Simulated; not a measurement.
**VTe8Mo3: further runs on a relaxed guess**

The task, for VTe8Mo3: see whether it has a gap, which orbitals make up the states near it and how charge is shared and locate the band edges and the effective masses.

Program: an electronic-structure code. Level of theory: DFT PBE, scalar-relativistic, plane waves, PAW. These are calculated values, not measurements.

### 1 Starting point

Symmetry: P-6m2, No. 187, hexagonal system. The conventional cell has a = 3.568 Å, b = 3.568 Å, c = 30.376 Å, α = 90.00°, β = 90.00°, γ = 120.00°. Around V (site symmetry -6m2) lie 6 Te at 2.71 Å. Te (site symmetry 3m) has 3 Mo at 2.74 Å in its first shell of neighbours. Te (site symmetry 3m) has 3 V at 2.71 Å in its first shell of neighbours. Mo (site symmetry -6m2) is surrounded by 6 Te at 2.74 Å. Mo (site symmetry 3m) is surrounded by 6 Te at 2.74 Å.

Coordinates:

```xyz
12
Lattice="3.5677 0.0000 0.0000 -1.7839 3.0897 0.0000 0.0000 0.0000 30.3758" Properties=species:S:1:pos:R:3 pbc="T T T"
V     0.0000    2.0598   15.1879
Te    0.0000    2.0598    5.8332
Te    0.0000    2.0598   20.9346
Te    1.7839    1.0299   28.5718
Te    1.7839    1.0299   13.4262
Te    0.0000    2.0598    9.4412
Te    0.0000    2.0598   24.5426
Te    1.7839    1.0299    1.8040
Te    1.7839    1.0299   16.9496
Mo    0.0000    2.0598    0.0000
Mo    1.7839    1.0299    7.6372
Mo    1.7839    1.0299   22.7386
```

It is the end of an earlier relaxation with the same method, from a generated guess; it is a trial structure. At a tolerance of 0.02 Å it has space group P-6m2 (No. 187); it has 27.90 Å³/atom, an uncorrected energy of -0.28 eV/atom over the elements.

### 2 Electronic structure at the relaxed geometry

The input, input.yaml:

```yaml
crystal:
  lattice:
    - [3.5677175132, 0.0, 0.0]
    - [-1.7838587566, 3.0897339999, 0.0]
    - [0.0, 0.0, 30.3757609477]
  atoms:
    - { symbol: V, position: [0.3333333333, 0.6666666667, 0.5], spin: 1.08 }
    - { symbol: Te, position: [0.3333333333, 0.6666666667, 0.1920334966] }
    - { symbol: Te, position: [0.3333333333, 0.6666666667, 0.6891880309] }
    - { symbol: Te, position: [0.6666666667, 0.3333333333, 0.9406104529] }
    - { symbol: Te, position: [0.6666666667, 0.3333333333, 0.4420026431] }
    - { symbol: Te, position: [0.3333333333, 0.6666666667, 0.3108119691] }
    - { symbol: Te, position: [0.3333333333, 0.6666666667, 0.8079665034] }
    - { symbol: Te, position: [0.6666666667, 0.3333333333, 0.0593895471] }
    - { symbol: Te, position: [0.6666666667, 0.3333333333, 0.5579973569] }
    - { symbol: Mo, position: [0.3333333333, 0.6666666667, 0.0] }
    - { symbol: Mo, position: [0.6666666667, 0.3333333333, 0.2514241195] }
    - { symbol: Mo, position: [0.6666666667, 0.3333333333, 0.7485758805] }
basis:
  ecutwfc: 420
kpoints:
  mp_grid: { grid: [12, 12, 2] }
  band_path:
    path:
      - [[0.0, 0.0, 0.0], [0.5, 0.0, 0.0], [0.33333333, 0.33333333, 0.0], [0.0, 0.0, 0.0], [0.0, 0.0, 0.5], [0.5, 0.0, 0.5], [0.33333333, 0.33333333, 0.5], [0.0, 0.0, 0.5]]
      - [[0.5, 0.0, 0.5], [0.5, 0.0, 0.0]]
      - [[0.33333333, 0.33333333, 0.5], [0.33333333, 0.33333333, 0.0]]
    npoints: 10
hamiltonian:
  xc: pbe
scf:
  occupations: { method: gaussian, width: 0.1 }
  n_extra_bands: 30
output:
  forces: true
  stress: true
  eigenvalues: true
  populations: true
  dos: { projected: true, de: 0.02, nscf_kmesh: { grid: [15, 15, 3] } }
  bader: false
  write_density: true
  write_potential: true
  elf: true
  volumetric_format: npy
magnetization:
  spin_polarized: true
checkpoint:
  read: start.run
  write: ck
  compress: false
  write_wavefunctions: false
  write_every: 100000
```

The run is started by

```
> dft run input.yaml --threads 4 --pin off --max-ram 8192MiB --backend cpu --events-out ev --progress --plain --runs-dir out
```

What it wrote:

```text
Warning: checkpoint.read: spin seed differs: saved cb8a20f5719d…, current 0279e83e6ec6…; the loaded state replaces the seed-built initial guess (but the starting_ns of a DFT+U solve that opens without the state's occupation matrices), so the run may converge into the producing seed's basin, or, where the symmetry group that follows from this deck's starting moments and starting_ns does not hold the saved magnetisation, lose that magnetisation at its first build. Where atoms have moved since the state was saved, this difference can also decide whether moments are moved with them. A self-consistent run of this deck without the state starts from its starting moments and, under a DFT+U term, its starting_ns
Warning: RAYON_NUM_THREADS=4 ignored (pool sized by the plan → 4); use --threads N
scf.n_extra_bands = 30 over 92 filled bands (N_el = 183.0): the run solves 122 bands
Engine: dft, x86_64-unknown-linux-gnu
Pseudopotentials: kind: paw
Pseudopotential: V, paw, valence charge 13, recommended cutoff 420 eV (normal), V.paw
Pseudopotential: Te, paw, valence charge 16, recommended cutoff 420 eV (normal), Te.paw
Pseudopotential: Mo, paw, valence charge 14, recommended cutoff 420 eV (normal), Mo.paw
Functional definition: PBE
  parameter kappa = 0.804
  parameter beta = 0.06672455060314922
  exchange = pbe_x(kappa = kappa, mu = beta*pi^2/3)
  correlation = pbe_c(beta = beta)
Crystal: 12 atoms, lattice volume = 334.841 Å³
Basis set: ecut = 420 eV, 6455 PW (Γ), exchange–correlation on 48×48×432 points (8 copies of the dense FFT grid, shifted against one another)
Bands: 122, of which v1, the nominal top of the filled ones, is band 92 counted from 1 (91 counted from 0)
Symmetry: 12 space group operations
Space group: P-6m2 (ITA 187), of the structure as read, at distance tolerance 6.9e-5 Å
Magnetic group: BNS 187.209 (UNI 1439), of the structure as read, at distance tolerance 6.9e-5 Å
k-points: 38 of 288 (time reversal used)
Non-local potential: V, projectors of the file, l = 0: 3, l = 1: 2, l = 2: 3, l = 3: 1
Non-local potential: Te, projectors of the file, l = 0: 2, l = 1: 2, l = 2: 2, l = 3: 2
Non-local potential: Mo, projectors of the file, l = 0: 3, l = 1: 2, l = 2: 2, l = 3: 1
PAW form: soft (Blöchl's): semilocal exchange-correlation on the pseudo side does not see the compensation charge
PAW one-centre angular grid: V, 590 points (default); XC on 64 Gauss nodes
PAW one-centre angular grid: Te, 590 points (default); XC on 64 Gauss nodes
PAW one-centre angular grid: Mo, 590 points (default); XC on 64 Gauss nodes
Initial density: read from a saved state, or passed on in memory by an earlier SCF of this step, an earlier step, the calling program or the single point that the run made first
Stability of the state it starts from, as read at its close in the collinear treatment: not read negative (Ritz values of 1 − χ₀K, real part plus size of imaginary part, from 1.3 to 4.3, by its mixing steps under the symmetry group of the SCF that read it); its run was given moments
Starting moments: Σ|m| = 1.08 μB on 1 of 12 sites; this step starts from the density that it was given
Initial wavefunctions: pseudopotential atomic-orbital guess
Functional: x = pbe(κ = 0.804, μ = 0.2195149727645171), c = pbe(β = 0.06672455060314922)
iter 1 solved again at ethr=1.67e-7 eV; its pass at ethr=3.10e-3 eV (dr2=3.05e-4 eV) is discarded
SCF iter   1: F=—  HF=-73623.473298 eV  |F-HF|=—  |Δ(HF+E_count)|=         —  Δρ=2.42e-7 (↑2.42e-7 ↓2.05e-7)  dr2=4.54e-10  dr2_m=1.42e-11  M=0.984 μB ∫|m|=1.358 μB  β_m=0.30  ethr=1.67e-7  ⟨swp⟩=4.0  Hψ=62402  notcnv=0
eigensolver tolerance schedule: the retry pair's looser diagonalisation over-reported the residual by 672911.18 of it (diagonalisation noise at an unbounded share of the residual, at the tolerance the schedule requests for it); recorded, not acted on — ethr = c·dr2/N_el stays at c = 1.0e-1
preconditioner: auto → Resta (q_TF=auto, 2.467 Å⁻¹)  ε∞=5.0  [insulator: Δε(μ)=0.107 eV  Ē_g=8.551 eV  σ=0.100 eV  W_gap=0.55  n_scr=100 (ndim 8)  ℏωp=17.1 eV  f_vac=0.112  D(μ)=0.65/eV (n_scr^D=4)  ε∞_Penn≈5.0]
spin=Collinear: Resta preconditioning applied to the charge; magnetization (m = ρ↑ − ρ↓) channel mixes plain (no charge-response kernel on spin).
SCF iter   2: F=—  HF=-73623.473489 eV  |F-HF|=—  |Δ(HF+E_count)|=   1.91e-4  Δρ=1.18e-7 (↑1.18e-7 ↓9.11e-8)  dr2=2.91e-10  dr2_m=1.34e-12  M=0.984 μB ∫|m|=1.358 μB  β_m=0.26  ethr=1.00e-12  ⟨swp⟩=14.2  Hψ=64839  notcnv=0
SCF iter   3: F=-73623.473489 eV  HF=-73623.473489 eV  |F-HF|=0.00e0  |Δ(HF+E_count)|=  1.46e-11  Δρ=4.41e-8 (↑4.41e-8 ↓3.97e-8)  dr2=2.40e-11  dr2_m=3.40e-13  M=0.984 μB ∫|m|=1.358 μB  ethr=1.00e-12  ⟨swp⟩=4.3  Hψ=34383  notcnv=0
SCF 1 converged in 3 iterations: F = -73623.473489 eV  dr2 = 2.40e-11
NSCF: frozen V_eff on 93 k-points
NSCF: frozen V_eff on 54 k-points
SCF converged after 3 iterations
Magnetization: 0.9843 μB (91.9922 up, 91.0078 down)
Absolute magnetization: 1.3619 μB (∫|ρ↑−ρ↓|, with the PAW one-centre terms)
Spin contamination: 0.0502 ħ² per cell (⟨S²⟩ above its minimum at these occupations)
Per-site moments (μB) at R_I (Å): [(0.9799471505583588, 1.1180580302128027), (3.911384211742475e-5, 1.129482927161226), (0.00032585068191110883, 1.1294600326402477), (7.200478694718961e-6, 1.1294740459998411), (-0.05707762183986752, 1.1180580302128031), (0.00032585068191145344, 1.1294600326402475), (3.911384211739523e-5, 1.1294829271612252), (7.200478694515896e-6, 1.1294740459998407), (-0.05707762183986783, 1.1180580302128027), (-1.9136033825906043e-5, 1.1294740459998407), (-0.00028985673066640814, 1.1294600326402475), (-0.00028985673066653906, 1.1294600326402477)]
Free energy (F): -73623.473489 eV
Harris-Foulkes:  -73623.473489 eV  (|F-HF|=0.00e0)
Internal energy: -73623.470229 eV  (E = F + TS)
E sigma→0 (E₀):  -73623.471859 eV
Entropy (-TS):   -0.003260 eV (-0.272 meV/atom)
Fermi energy:    10.263300 eV
--- Per-component energies (eV) ---
  E_band       = -2698.837508
  E_kinetic    = 3104.859376
  E_local      = -18410.639959  (includes V_loc(G=0)·N_el)
  E_nonlocal   = -2093.546878
  E_hartree    = 10030.201065
  E_xc         = -1674.587562
  E_vxc        = -1684.753679  (∫ρ·V_xc dr)
  E_paw        = -48019.467889  (= ΣΔE_a)
  E_vpaw       = -3675.156756  (= ΣTr[D̂ρ^β])
  E_aug_tail   = -0.001079  (compensation charges beyond the density's cutoff)
  E_ewald      = -16560.287303
  E_smearing   = -0.003260  (= −TS)
  E_closure    = 0.000000  (closes the sum)
  Σ components = -73623.473489   (vs F -73623.473489, Δ=0.00e0)
--- Forces (eV/Å), atoms counted from 1 ---
  atom   1  V     -0.00000000     0.00000000     0.00000000
  atom   2  Te     0.00000000     0.00000000     0.00019220
  atom   3  Te     0.00000000     0.00000000    -0.00859783
  atom   4  Te     0.00000000    -0.00000000    -0.00261298
  atom   5  Te     0.00000000    -0.00000000     0.00518932
  atom   6  Te     0.00000000     0.00000000     0.00859783
  atom   7  Te     0.00000000     0.00000000    -0.00019220
  atom   8  Te     0.00000000    -0.00000000     0.00261298
  atom   9  Te     0.00000000    -0.00000000    -0.00518932
  atom  10  Mo     0.00000000     0.00000000     0.00000000
  atom  11  Mo     0.00000000    -0.00000000    -0.00781708
  atom  12  Mo     0.00000000    -0.00000000     0.00781708
  max |Σ_I F_I| component: 4.39e-17 eV/Å
--- Stress (GPa, compression-positive) ---
       -0.015093       0.000000       0.000000
        0.000000      -0.015093       0.000000
        0.000000       0.000000       0.010682
  P = ⅓ Tr σ = -0.0065 GPa (-0.065 kbar)
--- Band table (eV; the first three rows and the last of 76) ---
  k-point 0 ↑: bands = ["-54.3728", "-50.5359", "-50.5111", "-50.5111", "-28.2674", "-28.2674", "-28.1361", "-26.3440", "-26.3440", "-26.3336", "-26.3336", "-26.3202", "-26.3202", "-26.3202", "-26.3202", "-26.3086", "-26.3086", "-26.3086", "-26.3086", "-26.2772", "-26.2772", "-26.2667", "-26.2667", "-26.2536", "-26.2536", "-26.2536", "-26.2536", "-26.2536", "-26.2448", "-26.2420", "-26.2420", "-26.2420", "-26.2420", "-26.2301", "-26.2301", "-26.2200", "-26.2200", "-26.1572", "-26.1572", "-26.1527", "-26.1527", "-26.0978", "-26.0978", "-26.0956", "-26.0956", "-26.0906", "-26.0791", "-24.6707", "-24.6457", "-24.6457", "-24.5561", "-24.5561", "-24.5314", "-24.5314", "-24.5314", "-24.5314", "-2.3668", "-2.3183", "-2.3017", "-2.2024", "-1.4575", "-1.3761", "-1.3569", "-1.2479", "5.0018", "5.2480", "5.3091", "5.6651", "7.8417", "8.4845", "8.5010", "8.5064", "8.5064", "8.5309", "8.5309", "8.5310", "8.5310", "8.9554", "8.9554", "9.2736", "9.2736", "9.2987", "9.2987", "9.2991", "9.2991", "9.4189", "9.5471", "9.7364", "9.7364", "10.0073", "10.0140", "10.1455", "13.1241", "13.1241", "13.1409", "13.1409", "13.1567", "13.1567", "13.1918", "13.1918", "13.1985", "13.1985", "13.4191", "13.4191", "13.4618", "13.4618", "13.4774", "13.4774", "15.2955", "15.8728", "15.9109", "16.3302", "16.8932", "17.0635", "17.0929", "17.7933", "18.0701", "18.1781", "18.2408", "18.3855", "18.9062", "18.9062"]
[... 3 lines left out ...]
--- Löwdin populations: 12 sites ---
  site symbol       q [e]    m [muB]
     0      V     12.5330     1.2057
     1     Te     15.8909     0.0001
     2     Te     15.8852     0.0005
     3     Te     15.8892     0.0000
     4     Te     16.1189    -0.1255
     5     Te     15.8852     0.0005
     6     Te     15.8909     0.0001
     7     Te     15.8892     0.0000
     8     Te     16.1189    -0.1255
     9     Mo     14.0287    -0.0000
    10     Mo     14.0289    -0.0004
    11     Mo     14.0289    -0.0004
  spilling = 0.004437 (of n_electrons = 183.000000)
```

Wall time 15 min (4 threads of AMD EPYC (Zen 3), shared host); peak memory 3.7 GiB.

start.run is the saved state of the run that this one goes on from.

Site by site:

```
atom  moment in the atom's sphere (μB)  Löwdin electrons
  V1                              0.98             12.53
 Te2                              0.00             15.89
 Te3                              0.00             15.89
 Te4                              0.00             15.89
 Te5                             -0.06             16.12
 Te6                              0.00             15.89
 Te7                              0.00             15.89
 Te8                              0.00             15.89
 Te9                             -0.06             16.12
Mo10                              0.00             14.03
Mo11                              0.00             14.03
Mo12                              0.00             14.03
```

The Löwdin counts miss 0.81 of the 183 electrons, which the atomic orbitals do not span, so they are no charges.

From bands.tsv, the levels nearest the gap at the path's corners, in eV from the valence-band top:

| point | band 90 dn | band 91 up | band 91 dn | band 92 up | band 92 dn | band 93 up | band 94 up | band 95 up |
| --- | --- | --- | --- | --- | --- | --- | --- | --- |
| Γ | -0.06 | -0.20 | -0.06 | -0.07 | 0.84 | 2.91 | 2.91 | 2.93 |
| M | -0.37 | -0.38 | -0.31 | -0.35 | 0.11 | 0.75 | 0.89 | 1.31 |
| K | -0.04 | -0.04 | -0.01 | 0.00 | 0.87 | 0.49 | 1.00 | 1.02 |
| Γ | -0.06 | -0.20 | -0.06 | -0.07 | 0.84 | 2.91 | 2.91 | 2.93 |
| A | -0.06 | -0.12 | -0.06 | -0.08 | 0.84 | 2.91 | 2.91 | 2.93 |
| L | -0.36 | -0.36 | -0.31 | -0.36 | 0.11 | 0.75 | 0.89 | 1.31 |
| H | -0.04 | -0.01 | -0.01 | -0.01 | 0.87 | 0.49 | 1.00 | 1.02 |
| A | -0.06 | -0.12 | -0.06 | -0.08 | 0.84 | 2.91 | 2.91 | 2.93 |
| L | -0.36 | -0.36 | -0.31 | -0.36 | 0.11 | 0.75 | 0.89 | 1.31 |
| M | -0.37 | -0.38 | -0.31 | -0.35 | 0.11 | 0.75 | 0.89 | 1.31 |
| H | -0.04 | -0.01 | -0.01 | -0.01 | 0.87 | 0.49 | 1.00 | 1.02 |
| K | -0.04 | -0.04 | -0.01 | 0.00 | 0.87 | 0.49 | 1.00 | 1.02 |

Highest filled and lowest empty level along the path:

```
distance (1/Å)  highest filled (eV)  lowest empty (eV)
          0.00                -0.06               0.84
          0.41                -0.38               0.57
          0.81                -0.33               0.11
          1.13                -0.28               0.34
          1.37                -0.15               0.63
          1.60                 0.00               0.49
          2.07                -0.37               0.54
          2.54                -0.14               0.77
          2.80                -0.06               0.84
          2.84                -0.06               0.84
          2.88                -0.06               0.84
          3.29                -0.38               0.57
          3.69                -0.33               0.11
          4.02                -0.29               0.34
          4.25                -0.15               0.63
          4.49                -0.01               0.49
          4.95                -0.37               0.54
          5.42                -0.14               0.77
          5.67                -0.31               0.11
          5.71                -0.31               0.11
          5.75                -0.31               0.11
          5.78                -0.01               0.49
          5.82                 0.00               0.49
          5.87                 0.00               0.49
```

Counts of states by energy window (eV from the valence-band top), total and by projection:

```csv
from,to,total,V 3d,Te 5p,Mo 4d
-8,-7,0.00,0.00,0.00,0.00
-7,-6,0.00,0.00,0.00,0.00
-6,-5,1.05,0.01,0.77,0.13
-5,-4,9.29,0.17,6.51,1.81
-4,-3,9.23,0.33,6.16,1.74
-3,-2,10.29,0.47,6.18,3.13
-2,-1,13.78,1.23,7.67,4.28
-1,0,11.37,1.64,4.77,4.52
0,1,2.10,1.66,0.30,0.03
1,2,13.05,1.84,3.50,6.92
2,3,10.44,1.77,4.74,3.15
3,4,7.66,0.45,3.90,2.49
4,5,2.96,0.04,0.33,0.10
5,6,3.40,0.03,0.34,0.08
```

A further 128 or so states lie below the table's range.

Density in a lattice plane of the grid's cell (edges 3.57 and 30.38 Å, at 0.667 of the third edge), which holds V and Te and Mo.

Ten even steps from '0' (0.02 e/Å³) to '9' (16.80 e/Å³):
```
000000
000000
000000
018100
000000
016100
000000
000000
000000
029200
000000
000000
000000
016100
000000
018100
000000
000000
000000
023200
```
Columns run along the first of these edges and rows up along the second, over one cell in 6 and 20 even steps from the bottom left corner. Atoms in the plane (fractional): V at (0.33, 0.50), Te at (0.33, 0.19), Te at (0.33, 0.69), Te at (0.33, 0.31), Te at (0.33, 0.81), Mo at (0.33, 0.00).

ELF in the same plane.

Ten even steps from ' ' (0.01) to '@' (0.81):
```
**==::==**++
++      ++%%
==@@@@@@==  
**--  --**::
..::::::..--
##--  --##::
++@@@@@@++  
==      ==##
##==..==##**
..%%%%%%..--
##==..==##**
==      ==##
++@@@@@@++  
##--  --##::
..::::::..--
**--  --**::
==@@@@@@==  
++      ++%%
**==::==**++
..@@::@@..--
```
Columns run along the first of these edges and rows up along the second, over one cell in 6 and 20 even steps from the bottom left corner. Atoms in the plane (fractional): V at (0.33, 0.50), Te at (0.33, 0.19), Te at (0.33, 0.69), Te at (0.33, 0.31), Te at (0.33, 0.81), Mo at (0.33, 0.00).

Both are smooth fields of the valence electrons: close to the nuclei they are not physical.

Spin density (up less down) in a lattice plane of the grid's cell (edges 3.57 and 30.38 Å, at 0.667 of the third edge), which holds V and Te and Mo.

Values in e/Å³, 12 rows by 6 columns:
```
0.00 0.00 0.00 0.00 0.00 0.00
0.00 0.00 0.00 0.00 0.00 0.00
0.00 0.00 0.00 0.00 0.00 0.00
0.00 0.00 0.00 0.00 0.00 0.00
0.00 0.00 0.00 0.00 0.00 0.00
0.04 0.38 1.29 0.39 0.04 0.01
0.00 0.00 0.00 0.00 0.00 0.00
0.00 0.00 0.00 0.00 0.00 0.00
0.00 0.00 0.00 0.00 0.00 0.00
0.00 0.00 0.00 0.00 0.00 0.00
0.00 0.00 0.00 0.00 0.00 0.00
0.00 0.00 0.00 0.00 0.00 0.00
```
Columns run along the first of these edges and rows up along the second, over one cell in 6 and 12 even steps from the bottom left corner. Atoms in the plane (fractional): V at (0.33, 0.50), Te at (0.33, 0.19), Te at (0.33, 0.69), Te at (0.33, 0.31), Te at (0.33, 0.81), Mo at (0.33, 0.00).

The highest ELF values outside the cores: 0.85 beside Te, off the lines to its neighbours, 1.4 Å from Te; 0.69 on the Te–V line, 1.3 Å from Te; 0.65 on the Te–Mo line, 1.2 Å from Te.

### 3 Seeking the band edges over the whole zone

Edit input.yaml of step 2 so:

```diff
@@ -22,8 +22,3 @@
   mp_grid: { grid: [12, 12, 2] }
-  band_path:
-    path:
-      - [[0.0, 0.0, 0.0], [0.5, 0.0, 0.0], [0.33333333, 0.33333333, 0.0], [0.0, 0.0, 0.0], [0.0, 0.0, 0.5], [0.5, 0.0, 0.5], [0.33333333, 0.33333333, 0.5], [0.0, 0.0, 0.5]]
-      - [[0.5, 0.0, 0.5], [0.5, 0.0, 0.0]]
-      - [[0.33333333, 0.33333333, 0.5], [0.33333333, 0.33333333, 0.0]]
-    npoints: 10
+  band_path: { path: [VBM, CBM], npoints: 2 }
 hamiltonian:
@@ -32,14 +27,7 @@
   occupations: { method: gaussian, width: 0.1 }
-  n_extra_bands: 30
 output:
-  forces: true
-  stress: true
+  forces: false
+  stress: false
   eigenvalues: true
   populations: true
-  dos: { projected: true, de: 0.02, nscf_kmesh: { grid: [15, 15, 3] } }
-  bader: false
-  write_density: true
-  write_potential: true
-  elf: true
-  volumetric_format: npy
 magnetization:
```

The run is started by

```
> dft run input.yaml --threads 4 --pin off --max-ram 8192MiB --backend cpu --events-out ev --progress --plain --runs-dir out
```

What it wrote, shortened:

```text
Warning: checkpoint.read: basis.xc_grid differs: saved 2, current 1 (points along each axis for each point of the dense box; where the key is left out runs that use forces, runs that use the stress, dielectric runs by a finite field, finite-displacement phonons, runs of [...]
Warning: RAYON_NUM_THREADS=4 ignored (pool sized by the plan → 4); use --threads N
[...]
[... 5 set-up lines as earlier in the session ...]
[...]
Crystal: 12 atoms, lattice volume = 334.841 Å³
Basis set: ecut = 420 eV, 6455 PW (Γ)
Bands: 111, of which v1, the nominal top of the filled ones, is band 92 counted from 1 (91 counted from 0)
[... 2 set-up lines as earlier in the session ...]
[...]
NSCF: frozen V_eff on 3 k-points
NSCF: frozen V_eff on 9 k-points
NSCF: frozen V_eff on 9 k-points
NSCF: frozen V_eff on 3 k-points
NSCF: frozen V_eff on 9 k-points
NSCF: frozen V_eff on 3 k-points
NSCF: frozen V_eff on 3 k-points
SCF converged after 3 iterations
Magnetization: 0.9843 μB (91.9922 up, 91.0078 down)
Absolute magnetization: 1.3619 μB (∫|ρ↑−ρ↓|, with the PAW one-centre terms)
Spin contamination: 0.0502 ħ² per cell (⟨S²⟩ above its minimum at these occupations)
[...]
Free energy (F): -73623.473497 eV
[...]
E sigma→0 (E₀):  -73623.471867 eV
Entropy (-TS):   -0.003260 eV (-0.272 meV/atom)
Fermi energy:    10.263300 eV
[...]
--- Band table (eV; the first three rows and the last of 76) ---
[...]
--- Löwdin populations: 12 sites ---
  site symbol       q [e]    m [muB]
     0      V     12.5330     1.2057
     1     Te     15.8909     0.0001
     2     Te     15.8852     0.0005
     3     Te     15.8892     0.0000
     4     Te     16.1189    -0.1255
     5     Te     15.8852     0.0005
     6     Te     15.8909     0.0001
     7     Te     15.8892     0.0000
     8     Te     16.1189    -0.1255
     9     Mo     14.0287    -0.0000
    10     Mo     14.0289    -0.0004
    11     Mo     14.0289    -0.0004
  spilling = 0.004437 (of n_electrons = 183.000000)
```

Run time: 9.5 min. Hardware: 4 threads of AMD EPYC (Zen 3), shared host; peak memory 2.2 GiB.

[end of part 1 of 2]
